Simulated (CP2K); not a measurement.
# CH2F3Si (SMILES [CH2][Si](F)(F)F) at GFN2-xTB

What is the energy change on altering one bond length of CH2F3Si at GFN2-xTB? 

The results are computed with CP2K 2026.2.

## (1) The molecule

The species is CH2F3Si (7 atoms), meant as a doublet with charge 0. SMILES: `[CH2][Si](F)(F)F`. The coordinates come from a PBE0-D4/def2-TZVP relaxation.

Bond lengths: C1–Si2 1.812 Å, Si2–F3 1.577 Å, Si2–F4 1.578 Å, Si2–F5 1.577 Å, C1–H6 1.084 Å, C1–H7 1.084 Å. Angles: C1–Si2–F3 111.1°, C1–Si2–F4 112.7°, C1–Si2–F5 111.2°, F3–Si2–F4 106.8°, F3–Si2–F5 108.2°, F4–Si2–F5 106.7°, Si2–C1–H6 122.2°, Si2–C1–H7 122.2°, H6–C1–H7 115.6°.

## (2) A single-point energy at GFN2-xTB

Input file molecule.xyz:

```xyz
7

C     -0.691800     0.401700     0.763500
Si     0.442900    -0.260900    -0.483500
F      0.009400     0.178500    -1.934200
F      0.495400    -1.838000    -0.481100
F      1.916900     0.241300    -0.236600
H     -1.731100     0.616200     0.542200
H     -0.380400     0.593100     1.784100
```

Input file gas.inp:

```
&FORCE_EVAL
  METHOD QS
  &DFT
    MULTIPLICITY 2
    UKS T
    ! Quickstep
    &QS
      METHOD XTB
      EPS_DEFAULT 1.0E-10
      &XTB
        GFN_TYPE TBLITE
        &TBLITE
          METHOD GFN2
        &END TBLITE
        CHECK_ATOMIC_CHARGES F
      &END XTB
    &END QS
    &POISSON
      PERIODIC NONE
      POISSON_SOLVER ANALYTIC
    &END POISSON
    ! self-consistent field
    &SCF
      SCF_GUESS ATOMIC
      EPS_SCF 1.0E-06
      MAX_SCF 150
      ADDED_MOS 4
      &DIAGONALIZATION
        ALGORITHM STANDARD
      &END DIAGONALIZATION
      &MIXING
        METHOD DIRECT_P_MIXING
        ALPHA 0.4
      &END MIXING
      &SMEAR ON
        METHOD FERMI_DIRAC
        ELECTRONIC_TEMPERATURE [K] 300
        FIXED_MAGNETIC_MOMENT 1.0
      &END SMEAR
    &END SCF
    &PRINT
      &MOMENTS
        PERIODIC F
        REFERENCE COM
        MAX_MOMENT 1
      &END MOMENTS
      &MO ON
        ENERGIES T
        OCCUPATION_NUMBERS T
        NDIGITS 6
        &EACH
          QS_SCF 0
        &END EACH
        ADD_LAST NUMERIC
      &END MO
      &HIRSHFELD OFF
      &END HIRSHFELD
    &END PRINT
  &END DFT
  &SUBSYS
    ! vacuum box
    &CELL
      ABC 15.6 14.5 15.7
      PERIODIC NONE
    &END CELL
    &TOPOLOGY
      COORD_FILE_NAME molecule.xyz
      COORD_FILE_FORMAT XYZ
      &CENTER_COORDINATES
      &END CENTER_COORDINATES
    &END TOPOLOGY
  &END SUBSYS
&END FORCE_EVAL
&GLOBAL
  PROJECT gas
  RUN_TYPE ENERGY
  PRINT_LEVEL MEDIUM
&END GLOBAL
```

Command:

```sh
OMP_NUM_THREADS=1 cp2k.psmp -i gas.inp -o gas.out
```

Standard output:

```text
CP2K| version string:                                       CP2K version 2026.2
[...]
 GLOBAL| Method name                                                        CP2K
[...]
 GLOBAL| Run type                                                         ENERGY
[...]
                             - Atoms:                                          7
[...]
                             - Spherical basis functions:                     27
[...]
 Number of electrons:                                                         16
[...]
  *** SCF run converged in    16 steps ***
[...]
  Fermi energy:                                                -0.28990691505857
[...]
 TB_DIPOLE| Moment [Debye]         -1.53985469       0.88155885       1.69180121
 TB_DIPOLE| Derivative [a.u.]       0.00000000       0.00000000       0.00000000
[...]
 ENERGY| Total FORCE_EVAL ( QS ) energy [hartree]            -19.188877054251545
[...]
```

It took 0.89 s on 1 thread of Intel Xeon 6975P-C (Granite Rapids), shared host; peak memory 0.19 GiB.

## (3) The distorted shape

Input file molecule.xyz:

```xyz
7

C     -0.785219     0.344281     0.457323
Si     0.349481    -0.318319    -0.789677
F     -0.084019     0.121081    -2.240377
F      0.401981    -1.895419    -0.787277
F      1.823481     0.183881    -0.542777
H     -1.824519     0.558781     0.236023
H     -0.380400     0.593100     1.784100
```

Input file qs.inp:

```
&FORCE_EVAL
 METHOD QS
 &DFT
  CHARGE 0
  MULTIPLICITY 2
  UNRESTRICTED_KOHN_SHAM T
  &QS
   METHOD XTB
   EPS_DEFAULT 1.0E-10
   &XTB
    GFN_TYPE TBLITE
    &TBLITE
     METHOD GFN2
    &END TBLITE
    CHECK_ATOMIC_CHARGES F
   &END XTB
  &END QS
  ! cluster boundary conditions
  &POISSON
   PERIODIC NONE
   POISSON_SOLVER ANALYTIC
  &END POISSON
  &SCF
   SCF_GUESS ATOMIC
   EPS_SCF 1.0E-06
   MAX_SCF 150
   ADDED_MOS 4
   &DIAGONALIZATION
    ALGORITHM STANDARD
   &END DIAGONALIZATION
   &MIXING
    METHOD DIRECT_P_MIXING
    ALPHA 0.4
   &END MIXING
   &SMEAR ON
    METHOD FERMI_DIRAC
    ELECTRONIC_TEMPERATURE [K] 300
    FIXED_MAGNETIC_MOMENT 1.0
   &END SMEAR
  &END SCF
  &PRINT
   &MOMENTS
    PERIODIC F
    REFERENCE COM
    MAX_MOMENT 1
   &END MOMENTS
   &MO ON
    ENERGIES T
    OCCUPATION_NUMBERS T
    NDIGITS 6
    &EACH
     QS_SCF 0
    &END EACH
    ADD_LAST NUMERIC
   &END MO
   &HIRSHFELD OFF
   &END HIRSHFELD
  &END PRINT
 &END DFT
 &SUBSYS
  ! box in angstrom
  &CELL
   ABC [angstrom] 15.6 14.5 16
   PERIODIC NONE
  &END CELL
  &TOPOLOGY
   COORD_FILE_NAME molecule.xyz
   COORD_FILE_FORMAT XYZ
   &CENTER_COORDINATES
   &END CENTER_COORDINATES
  &END TOPOLOGY
 &END SUBSYS
&END FORCE_EVAL

&GLOBAL
 PROJECT qs
 RUN_TYPE ENERGY
 PRINT_LEVEL MEDIUM
&END GLOBAL
```

Command:

```sh
OMP_NUM_THREADS=1 cp2k.psmp -i qs.inp > qs.out 2>&1
```

Standard output:

```text
CP2K| version string:                                       CP2K version 2026.2
[...]
 GLOBAL| Method name                                                        CP2K
[...]
 GLOBAL| Run type                                                         ENERGY
[...]
                             - Atoms:                                          7
[...]
                             - Spherical basis functions:                     27
[...]
 Number of electrons:                                                         16
[...]
  *** SCF run converged in    16 steps ***
[...]
  Fermi energy:                                                -0.31156048233965
[...]
 TB_DIPOLE| Moment [Debye]         -1.63344415       0.92141605       1.73277001
 TB_DIPOLE| Derivative [a.u.]       0.00000000       0.00000000       0.00000000
[...]
 ENERGY| Total FORCE_EVAL ( QS ) energy [hartree]            -19.152324714593920
[...]
```

Run time: 0.83 s. Hardware: 1 thread of Intel Xeon 6975P-C (Granite Rapids), shared host; peak memory 0.19 GiB.

## (4) What came out

At GFN2-xTB:

| quantity | value |
| --- | --- |
| first shape: total energy | -19.18888 Eh |
| first shape: dipole moment (from atomic charges alone) | 2.45 D |
| first shape: HOMO energy (highest over α and β) | -11.20 eV |
| first shape: LUMO energy (lowest over α and β) | -9.99 eV |
| first shape: dispersion energy | -8.88 kJ/mol |
| distorted shape: total energy | -19.15232 Eh |
| distorted shape: dipole moment (from atomic charges alone) | 2.55 D |
| distorted shape: HOMO energy (highest over α and β) | -11.17 eV |
| distorted shape: LUMO energy (lowest over α and β) | -9.90 eV |
| distorted shape: dispersion energy | -9.15 kJ/mol |
| energy change with the C1–H7 bond stretched from 1.084 to 1.409 Å | 0.995 eV |

In words: With the C1–H7 bond stretched from 1.084 to 1.409 Å the energy rises by 0.99 eV (22.9 kcal/mol). The first shape isn't relaxed at this level, so the change isn't measured from a minimum. The dipole (first shape) comes from point charges on the atoms alone, without atomic dipoles, so it is partial. The dipole (distorted shape) comes from point charges on the atoms alone, without atomic dipoles, so it is partial.
